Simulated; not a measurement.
# CsIn: one candidate structure, part 3 of 3

Aim: relax CsIn from this start, GeS type (Pnma, No. 62), and see where it ends.

DFT PBE, scalar-relativistic, plane waves, PAW.

## Step 4: The relaxation

File input.yaml:

```yaml
crystal:
  lattice:
    - [3.224124251, -7.2230511827, 0.0]
    - [3.224124251, 7.2230511827, 0.0]
    - [0.0, 0.0, 4.6204236194]
  atoms:
    - { symbol: Cs, position: [0.1478053119, 0.8521946881, 0.75] }
    - { symbol: Cs, position: [0.8521946881, 0.1478053119, 0.25] }
    - { symbol: In, position: [0.4385654798, 0.5614345202, 0.75] }
    - { symbol: In, position: [0.5614345202, 0.4385654798, 0.25] }
basis:
  ecutwfc: 420
kpoints:
  mp_grid: { grid: [8, 8, 10] }
hamiltonian:
  xc: pbe
scf:
  occupations: { method: gaussian, width: 0.1 }
output:
  forces: true
  stress: true
  eigenvalues: true
relax:
  adjacent_minimum: "off"
  f_tol: 0.01
  max_steps: 80
  cell: { stress_tol: 0.05 }
```

The run is started by

```
$ dft run input.yaml --threads 1 --pin off --max-ram 2560MiB --backend cpu --events-out ev --progress --plain --runs-dir out
```

Log:

```text
Warning: RAYON_NUM_THREADS=1 ignored (pool sized by the plan → 1); use --threads N
Engine: dft, x86_64-unknown-linux-gnu
Pseudopotentials: kind: paw
Pseudopotential: Cs, paw, valence charge 9, recommended cutoff 420 eV (normal), Cs.paw
Pseudopotential: In, paw, valence charge 13, recommended cutoff 420 eV (normal), In.paw
Functional definition: PBE
  parameter kappa = 0.804
  parameter beta = 0.06672455060314922
  exchange = pbe_x(kappa = kappa, mu = beta*pi^2/3)
  correlation = pbe_c(beta = beta)
Crystal: 4 atoms, lattice volume = 215.201 Å³
Basis set: ecut = 420 eV, 4249 PW (Γ), exchange–correlation on 108×108×64 points (8 copies of the dense FFT grid, shifted against one another)
Bands: 27, of which v1, the nominal top of the filled ones, is band 22 counted from 1 (21 counted from 0)
Symmetry: 8 space group operations
Space group: Cmcm (ITA 63), of the structure as read, at distance tolerance 6.0e-5 Å
k-points: 126 of 640
Non-local potential: Cs, projectors of the file, l = 0: 3, l = 1: 2, l = 2: 2, l = 3: 2
Non-local potential: In, projectors of the file, l = 0: 2, l = 1: 2, l = 2: 2, l = 3: 2
PAW form: soft (Blöchl's): semilocal exchange-correlation on the pseudo side does not see the compensation charge
PAW one-centre angular grid: Cs, 194 points (default); XC on 64 Gauss nodes
PAW one-centre angular grid: In, 590 points (default); XC on 64 Gauss nodes
Initial density: superposition of atomic densities (neutral atoms: chi_scale 0, normalization atom), corrected by the library's trained network
Initial wavefunctions: pseudopotential atomic-orbital guess
Functional: x = pbe(κ = 0.804, μ = 0.2195149727645171), c = pbe(β = 0.06672455060314922)
SCF iter   1: F=—  HF=-22537.338479 eV  |F-HF|=—  |Δ(HF+E_count)|=         —  Δρ=1.74e-3  dr2=2.66e-2  ethr=1.77e-3  ⟨swp⟩=7.9  Hψ=16616  notcnv=0
preconditioner: auto → LDOS  [metal: Δε(μ)=0.009 eV  Ē_g=12.266 eV  σ=0.100 eV  W_gap=0.05  n_scr=28 (ndim 8)  ℏωp=16.0 eV  f_vac=0.034  D(μ)=3.70/eV (n_scr^D=26)  β→1.0]
SCF iter   2: F=—  HF=-22537.333317 eV  |F-HF|=—  |Δ(HF+E_count)|=   5.16e-3  Δρ=1.13e-3  dr2=2.85e-3  ethr=6.04e-5  ⟨swp⟩=2.0  Hψ=6968  notcnv=0
SCF iter   3: F=—  HF=-22537.333296 eV  |F-HF|=—  |Δ(HF+E_count)|=   2.15e-5  Δρ=6.73e-4  dr2=1.44e-3  ethr=6.48e-6  ⟨swp⟩=2.0  Hψ=5923  notcnv=0
SCF iter   4: F=—  HF=-22537.332946 eV  |F-HF|=—  |Δ(HF+E_count)|=   3.49e-4  Δρ=2.09e-4  dr2=1.93e-4  ethr=3.27e-6  ⟨swp⟩=2.0  Hψ=5656  notcnv=0
SCF iter   5: F=—  HF=-22537.332907 eV  |F-HF|=—  |Δ(HF+E_count)|=   3.96e-5  Δρ=5.88e-5  dr2=1.55e-5  ethr=4.38e-7  ⟨swp⟩=3.0  Hψ=6752  notcnv=0
SCF iter   6: F=—  HF=-22537.332877 eV  |F-HF|=—  |Δ(HF+E_count)|=   2.98e-5  Δρ=1.47e-5  dr2=5.23e-7  ethr=3.51e-8  ⟨swp⟩=2.1  Hψ=5669  notcnv=0
SCF iter   7: F=—  HF=-22537.332878 eV  |F-HF|=—  |Δ(HF+E_count)|=   4.32e-7  Δρ=9.10e-6  dr2=2.23e-7  ethr=2.27e-10  ⟨swp⟩=8.8  Hψ=18598  notcnv=0
SCF iter   8: F=-22537.332877 eV  HF=-22537.332877 eV  |F-HF|=2.73e-8  |Δ(HF+E_count)|=   5.81e-8  Δρ=3.17e-6  dr2=4.60e-8  ethr=2.27e-10  ⟨swp⟩=4.6  Hψ=11983  notcnv=0
SCF 1 converged in 8 iterations: F = -22537.332877 eV  dr2 = 4.60e-8
relax step   1: F+E_penalty+E_count = -22537.33287744 eV  Δ(F+E_penalty+E_count) = +0.000e0 eV  max|allowed force component| = 1.398e-1 eV/Å  Δτ_max = 0.0000 Å  P = +0.105 GPa  Ω = 215.201 Å³  (8 SCF iters, dr2 threshold 1.00e-7 eV, accepted)
Crystal: 4 atoms, lattice volume = 216.632 Å³
Basis set: ecut = 420 eV, 4253 PW (Γ), exchange–correlation on 108×108×64 points (8 copies of the dense FFT grid, shifted against one another)
Initial density: handed on by an earlier stage of this run
Initial wavefunctions: those handed on with the density
iter 1 solved again at ethr=2.07e-5 eV; its pass at ethr=3.10e-3 eV (dr2=9.12e-3 eV) is discarded
SCF iter   1: F=—  HF=-22537.364359 eV  |F-HF|=—  |Δ(HF+E_count)|=         —  Δρ=1.25e-3  dr2=9.09e-3  ethr=2.07e-5  ⟨swp⟩=1.3  Hψ=20700  notcnv=0
preconditioner: auto → LDOS  [metal: Δε(μ)=0.009 eV  Ē_g=12.247 eV  σ=0.100 eV  W_gap=0.05  n_scr=28 (ndim 8)  ℏωp=16.0 eV  f_vac=0.031  D(μ)=3.30/eV (n_scr^D=16)  β→1.0]
SCF iter   2: F=—  HF=-22537.362303 eV  |F-HF|=—  |Δ(HF+E_count)|=   2.06e-3  Δρ=4.16e-4  dr2=7.62e-4  ethr=2.07e-5  ⟨swp⟩=2.8  Hψ=5735  notcnv=0
SCF iter   3: F=—  HF=-22537.362369 eV  |F-HF|=—  |Δ(HF+E_count)|=   6.60e-5  Δρ=3.85e-4  dr2=3.86e-4  ethr=1.73e-6  ⟨swp⟩=2.0  Hψ=5945  notcnv=0
SCF iter   4: F=—  HF=-22537.362200 eV  |F-HF|=—  |Δ(HF+E_count)|=   1.69e-4  Δρ=5.61e-5  dr2=1.90e-5  ethr=8.76e-7  ⟨swp⟩=2.0  Hψ=5921  notcnv=0
SCF iter   5: F=—  HF=-22537.362201 eV  |F-HF|=—  |Δ(HF+E_count)|=   4.93e-7  Δρ=1.37e-5  dr2=6.47e-7  ethr=4.31e-8  ⟨swp⟩=2.1  Hψ=6058  notcnv=0
SCF iter   6: F=-22537.362201 eV  HF=-22537.362201 eV  |F-HF|=3.17e-8  |Δ(HF+E_count)|=   6.66e-8  Δρ=5.18e-6  dr2=9.61e-8  ethr=9.09e-10  ⟨swp⟩=8.0  Hψ=17095  notcnv=0
SCF 2 converged in 6 iterations: F = -22537.362201 eV  dr2 = 9.61e-8
relax step   2: F+E_penalty+E_count = -22537.36220109 eV  Δ(F+E_penalty+E_count) = -2.932e-2 eV  max|allowed force component| = 2.213e-1 eV/Å  Δτ_max = 0.0265 Å  P = +0.080 GPa  Ω = 216.632 Å³  energy of the carried Pulay correction = -8.611e-5 eV  (6 SCF iters, dr2 threshold 4.00e-7 eV, accepted)
Crystal: 4 atoms, lattice volume = 221.040 Å³
Basis set: ecut = 420 eV, 4329 PW (Γ), exchange–correlation on 108×108×64 points (8 copies of the dense FFT grid, shifted against one another)
iter 1 solved again at ethr=1.01e-4 eV; its pass at ethr=3.10e-3 eV (dr2=4.43e-2 eV) is discarded
SCF iter   1: F=—  HF=-22537.492655 eV  |F-HF|=—  |Δ(HF+E_count)|=         —  Δρ=3.73e-3  dr2=4.44e-2  ethr=1.01e-4  ⟨swp⟩=1.1  Hψ=22013  notcnv=0
preconditioner: auto → LDOS  [metal: Δε(μ)=0.012 eV  Ē_g=12.287 eV  σ=0.100 eV  W_gap=0.07  n_scr=28 (ndim 8)  ℏωp=15.8 eV  f_vac=0.043  D(μ)=2.40/eV (n_scr^D=8)  β→1.0]
SCF iter   2: F=—  HF=-22537.484291 eV  |F-HF|=—  |Δ(HF+E_count)|=   8.36e-3  Δρ=2.25e-3  dr2=1.80e-2  ethr=1.01e-4  ⟨swp⟩=2.0  Hψ=6295  notcnv=0
SCF iter   3: F=—  HF=-22537.480079 eV  |F-HF|=—  |Δ(HF+E_count)|=   4.21e-3  Δρ=7.82e-4  dr2=1.75e-3  ethr=4.09e-5  ⟨swp⟩=2.0  Hψ=5940  notcnv=0
SCF iter   4: F=—  HF=-22537.479662 eV  |F-HF|=—  |Δ(HF+E_count)|=   4.17e-4  Δρ=1.69e-4  dr2=1.09e-4  ethr=3.97e-6  ⟨swp⟩=2.0  Hψ=5883  notcnv=0
SCF iter   5: F=—  HF=-22537.479630 eV  |F-HF|=—  |Δ(HF+E_count)|=   3.23e-5  Δρ=4.69e-5  dr2=8.43e-6  ethr=2.49e-7  ⟨swp⟩=2.5  Hψ=5833  notcnv=0
SCF iter   6: F=-22537.479630 eV  HF=-22537.479630 eV  |F-HF|=3.75e-7  |Δ(HF+E_count)|=   2.50e-8  Δρ=1.18e-5  dr2=3.56e-7  ethr=9.09e-10  ⟨swp⟩=7.0  Hψ=20669  notcnv=0
SCF 3 converged in 6 iterations: F = -22537.479630 eV  dr2 = 3.56e-7
relax step   3: F+E_penalty+E_count = -22537.47963021 eV  Δ(F+E_penalty+E_count) = -1.174e-1 eV  max|allowed force component| = 1.703e-1 eV/Å  Δτ_max = 0.1068 Å  P = -0.002 GPa  Ω = 221.040 Å³  energy of the carried Pulay correction = -3.454e-4 eV  (6 SCF iters, dr2 threshold 4.00e-7 eV, accepted)
[... 12 lines left out ...]
relax step   4: F+E_penalty+E_count = -22537.56943310 eV  Δ(F+E_penalty+E_count) = -8.980e-2 eV  max|allowed force component| = 3.376e-2 eV/Å  Δτ_max = 0.1139 Å  P = -0.005 GPa  Ω = 222.497 Å³  energy of the carried Pulay correction = -4.293e-4 eV  (7 SCF iters, dr2 threshold 4.00e-7 eV, accepted)
[... 12 lines left out ...]
relax step   5: F+E_penalty+E_count = -22537.57387863 eV  Δ(F+E_penalty+E_count) = -4.446e-3 eV  max|allowed force component| = 4.009e-2 eV/Å  Δτ_max = 0.0586 Å  P = -0.078 GPa  Ω = 221.849 Å³  energy of the carried Pulay correction = -3.921e-4 eV  (7 SCF iters, dr2 threshold 1.81e-7 eV, accepted)
[... 11 lines left out ...]
relax step   6: F+E_penalty+E_count = -22537.57694339 eV  Δ(F+E_penalty+E_count) = -3.065e-3 eV  max|allowed force component| = 1.243e-2 eV/Å  Δτ_max = 0.0187 Å  P = -0.039 GPa  Ω = 220.983 Å³  energy of the carried Pulay correction = -3.422e-4 eV  (6 SCF iters, dr2 threshold 1.71e-7 eV, accepted)
[... 12 lines left out ...]
relax step   7: F+E_penalty+E_count = -22537.57810706 eV  Δ(F+E_penalty+E_count) = -1.164e-3 eV  max|allowed force component| = 4.556e-3 eV/Å  Δτ_max = 0.0121 Å  P = +0.028 GPa  Ω = 219.951 Å³  energy of the carried Pulay correction = -2.822e-4 eV  (7 SCF iters, dr2 threshold 2.66e-8 eV, accepted)
[... 12 lines left out ...]
relax step   8: F+E_penalty+E_count = -22537.57834698 eV  Δ(F+E_penalty+E_count) = -2.399e-4 eV  max|allowed force component| = 1.099e-2 eV/Å  Δτ_max = 0.0031 Å  P = +0.015 GPa  Ω = 220.029 Å³  energy of the carried Pulay correction = -2.867e-4 eV  (7 SCF iters, dr2 threshold 8.69e-9 eV, accepted)
[... 9 lines left out ...]
relax step   9: F+E_penalty+E_count = -22537.57839025 eV  Δ(F+E_penalty+E_count) = -4.327e-5 eV  max|allowed force component| = 9.913e-4 eV/Å  Δτ_max = 0.0042 Å  P = +0.002 GPa  Ω = 220.571 Å³  energy of the carried Pulay correction = -3.183e-4 eV  (5 SCF iters, dr2 threshold 7.55e-9 eV, accepted)
Basis set: ecut = 420 eV, 4285 PW (Γ), exchange–correlation on 100×100×72 points (8 copies of the dense FFT grid, shifted against one another)
Initial wavefunctions: pseudopotential atomic-orbital guess (no wavefunctions were taken with the density)
iter 1 solved again at ethr=3.50e-7 eV; its pass at ethr=3.10e-3 eV (dr2=1.54e-4 eV) is discarded
SCF iter   1: F=—  HF=-22537.579239 eV  |F-HF|=—  |Δ(HF+E_count)|=         —  Δρ=6.14e-5  dr2=9.77e-7  ethr=3.50e-7  ⟨swp⟩=3.1  Hψ=27264  notcnv=0
preconditioner: auto → Kerker (q_TF=auto, 2.085 Å⁻¹)  [metal: Δε(μ)=0.051 eV  Ē_g=12.290 eV  σ=0.100 eV  W_gap=0.27  n_scr=28 (ndim 8)  ℏωp=15.8 eV  f_vac=0.059  D(μ)=0.58/eV (n_scr^D=0)]
SCF iter   2: F=—  HF=-22537.579239 eV  |F-HF|=—  |Δ(HF+E_count)|=   5.39e-7  Δρ=3.23e-5  dr2=2.70e-7  ethr=2.22e-9  ⟨swp⟩=2.1  Hψ=6165  notcnv=0
SCF iter   3: F=—  HF=-22537.579243 eV  |F-HF|=—  |Δ(HF+E_count)|=   3.73e-6  Δρ=1.49e-6  dr2=1.89e-9  ethr=6.14e-10  ⟨swp⟩=2.0  Hψ=6169  notcnv=0
SCF iter   4: F=—  HF=-22537.579243 eV  |F-HF|=—  |Δ(HF+E_count)|=   5.02e-9  Δρ=3.25e-7  dr2=4.94e-10  ethr=4.30e-12  ⟨swp⟩=2.0  Hψ=5942  notcnv=0
SCF iter   5: F=—  HF=-22537.579243 eV  |F-HF|=—  |Δ(HF+E_count)|=  3.57e-10  Δρ=1.16e-7  dr2=9.00e-11  ethr=1.12e-12  ⟨swp⟩=2.2  Hψ=4934  notcnv=0
SCF iter   6: F=-22537.579243 eV  HF=-22537.579243 eV  |F-HF|=0.00e0  |Δ(HF+E_count)|=  6.91e-11  Δρ=5.41e-8  dr2=1.93e-11  ethr=1.00e-12  ⟨swp⟩=6.6  Hψ=15145  notcnv=0
SCF 10 converged in 6 iterations: F = -22537.579243 eV  dr2 = 1.93e-11
relax step  10: F+E_penalty+E_count = -22537.57924259 eV  Δ(F+E_penalty+E_count) = -8.523e-4 eV  max|allowed force component| = 9.278e-4 eV/Å  Δτ_max = 0.0000 Å  P = +0.010 GPa  Ω = 220.571 Å³  stress off target by 2.74e-2 GPa  SCF on the basis re-selected at this cell (its energy is not comparable with the rows above)  (6 SCF iters)
basis re-selected at this cell: Δ(F+E_penalty+E_count) = -8.523e-4 eV, ΔP = +0.008 GPa vs the last step (what re-selecting the basis moved, of the pressure what is left beyond the Pulay correction that the steps carried, after the strain that the cell walked since its last selection, with what the two solves' SCF thresholds leave and, on support functions, any second-order correction that the steps lacked; it is no measure of the basis error at this ecutwfc). The dense FFT grid was sized anew with the basis: this SCF ran on 50×50×36 points, the steps before it on 54×54×32, so part of this shift can come from that change (see relax.cell in the input reference). This SCF's stress stands 2.74e-2 GPa from its target on what of the cell is left free (relax.cell.stress_tol is 5.00e-2 GPa) and its largest allowed force component is 9.28e-4 eV/Å (relax.f_tol is 1.00e-2 eV/Å): within both
SCF converged after 6 iterations
Free energy (F): -22537.579243 eV
Harris-Foulkes:  -22537.579243 eV  (|F-HF|=0.00e0)
Internal energy: -22537.576337 eV  (E = F + TS)
E sigma→0 (E₀):  -22537.577790 eV
Entropy (-TS):   -0.002906 eV (-0.726 meV/atom)
Fermi energy:    4.843811 eV
--- Per-component energies (eV) ---
  E_band       = -308.948430
  E_kinetic    = 766.399814
  E_local      = -4086.401511  (includes V_loc(G=0)·N_el)
  E_nonlocal   = 791.503894
  E_hartree    = 1655.211198
  E_xc         = -778.579261
  E_vxc        = -450.224139  (∫ρ·V_xc dr)
  E_paw        = -18438.275602  (= ΣΔE_a)
  E_vpaw       = -640.649004  (= ΣTr[D̂ρ^β])
  E_aug_tail   = 0.000048  (compensation charges beyond the density's cutoff)
  E_ewald      = -2447.434916
  E_smearing   = -0.002906  (= −TS)
  E_closure    = 0.000000  (closes the sum)
  Σ components = -22537.579243   (vs F -22537.579243, Δ=0.00e0)
--- Forces (eV/Å), atoms counted from 1 ---
  atom   1  Cs     0.00000000    -0.00092775     0.00000000
  atom   2  Cs     0.00000000     0.00092775     0.00000000
  atom   3  In     0.00000000     0.00088076     0.00000000
  atom   4  In     0.00000000    -0.00088076     0.00000000
  max |Σ_I F_I| component: 0.00e0 eV/Å
--- Stress (GPa, compression-positive) ---
        0.003302       0.000000       0.000000
        0.000000      -0.001346       0.000000
        0.000000       0.000000       0.027437
  P = ⅓ Tr σ = 0.0098 GPa (0.098 kbar)
--- Band table (eV; the first three rows and the last of 126) ---
  k-point 0: bands = ["-18.3217", "-18.2905", "-9.7891", "-9.6665", "-9.6618", "-9.5889", "-9.5555", "-9.5323", "-9.4972", "-9.4150", "-9.3207", "-9.3048", "-5.2825", "-5.2026", "-5.1637", "-5.0645", "-5.0572", "-5.0295", "-1.7231", "2.3337", "4.1896", "4.4425", "4.8767", "5.4147", "6.8166", "6.9429", "7.2131"]
  k-point 1: bands = ["-18.3206", "-18.2909", "-9.7985", "-9.6960", "-9.6644", "-9.5683", "-9.5585", "-9.5268", "-9.5171", "-9.3799", "-9.3261", "-9.2925", "-5.2752", "-5.2119", "-5.1594", "-5.0817", "-5.0580", "-5.0344", "-1.6632", "2.1920", "4.0673", "4.2199", "4.9593", "5.9374", "6.6208", "7.1692", "7.2005"]
  k-point 2: bands = ["-18.3172", "-18.2920", "-9.8217", "-9.7528", "-9.6581", "-9.5671", "-9.5470", "-9.5386", "-9.5112", "-9.3414", "-9.3187", "-9.2618", "-5.2542", "-5.2351", "-5.1474", "-5.1268", "-5.0607", "-5.0490", "-1.4845", "1.7241", "3.8181", "4.3110", "5.1828", "6.1970", "6.5763", "6.7465", "7.3518"]
  k-point 125: bands = ["-18.3016", "-18.3016", "-9.8626", "-9.8626", "-9.6148", "-9.6148", "-9.5425", "-9.5425", "-9.4262", "-9.4262", "-9.1998", "-9.1998", "-5.3587", "-5.3587", "-5.0951", "-5.0951", "-5.0589", "-5.0589", "-0.1681", "-0.1681", "4.2439", "4.2439", "5.2477", "5.2477", "7.1420", "7.1420", "7.5491"]
--- Relaxed structure (9 steps of the walk, 9 accepted, 1 SCFs on fresh bases) ---
  F+E_penalty+E_count = -22537.57924259 eV   max|allowed force component| = 9.278e-4 eV/Å   (the final SCF, on the basis selected at the relaxed cell)
  cell:  # Å, volume = 220.5713 Å³
    - [3.200644015119442, -6.6523887174581535, 0.0]
    - [3.200644015119442, 6.6523887174581535, 0.0]
    - [0.0, 0.0, 5.179692324151421]
  atoms:
    - { symbol: Cs, position: [0.15065643175777144, 0.8493435682422286, 0.7499999999999999] }
    - { symbol: Cs, position: [0.8493435682422286, 0.15065643175777144, 0.24999999999999997] }
    - { symbol: In, position: [0.45604596614698567, 0.5439540338530143, 0.7499999999999999] }
    - { symbol: In, position: [0.5439540338530143, 0.45604596614698567, 0.24999999999999997] }
```

Run time: 3.8 min. Hardware: 1 thread of Intel Xeon 6975P-C (Granite Rapids), shared host; peak memory 0.91 GiB.

The steps of the relaxation:

```
step  energy from step 1 (eV/cell)  largest force component (eV/Å)  pressure (GPa)  volume (Å³)
   1                        0.0000                          0.1398            0.10       215.20
   2                       -0.0293                          0.2213            0.08       216.63
   3                       -0.1468                          0.1703            0.00       221.04
   4                       -0.2366                          0.0338           -0.01       222.50
   5                       -0.2410                          0.0401           -0.08       221.85
   6                       -0.2441                          0.0124           -0.04       220.98
   7                       -0.2452                          0.0046            0.03       219.95
   8                       -0.2455                          0.0110            0.01       220.03
   9                       -0.2455                          0.0010            0.00       220.57
  10                       -0.2464                          0.0009            0.01       220.57
```

Step 1 is the start. Step 10 repeats the geometry before it on a plane-wave basis chosen anew for that cell, so its energy need not be comparable with the rows above.

Lengths and angles in the start's conventional setting:

|  | before | after | change |
| --- | --- | --- | --- |
| a (Å) | 6.448 | 6.401 | -0.7 % |
| b (Å) | 14.446 | 13.305 | -7.9 % |
| c (Å) | 4.620 | 5.180 | +12.1 % |
| volume (Å³/atom) | 53.80 | 55.14 | +2.5 % |
| shortest distance (Å) | 2.913 | 2.842 | -2.5 % |
| space group (0.01 Å) | Cmcm | Cmcm | same |

The run keeps the 8 symmetry operations of the start, so it could not have lowered the symmetry.

## Step 5: Results

This closing draws on all 3 parts. Changes of volume or cell count from the first structure of part 1.

Formation energies count from the elements, computed with the same settings in runs not shown here.

```
                          quantity                                                                       value
               cell (conventional)  a = 6.401 Å, b = 13.305 Å, c = 5.180 Å, α = 90.00°, β = 90.00°, γ = 90.00°
                       space group                                                               Cmcm (No. 63)
                            volume                                                               55.14 Å³/atom
                   gap on the mesh                                                                none (metal)
formation energy from the elements                                                              -0.090 eV/atom
```

The structure ended in another space group than at the start: Pnma to Cmcm. With -0.09 eV/atom it lies under the elements, which doesn't yet make it stable against other compounds of them.

Counted by bands, a gap of 0.03 eV stays open on the mesh in one run that reads as metallic: the smearing reaches across it.
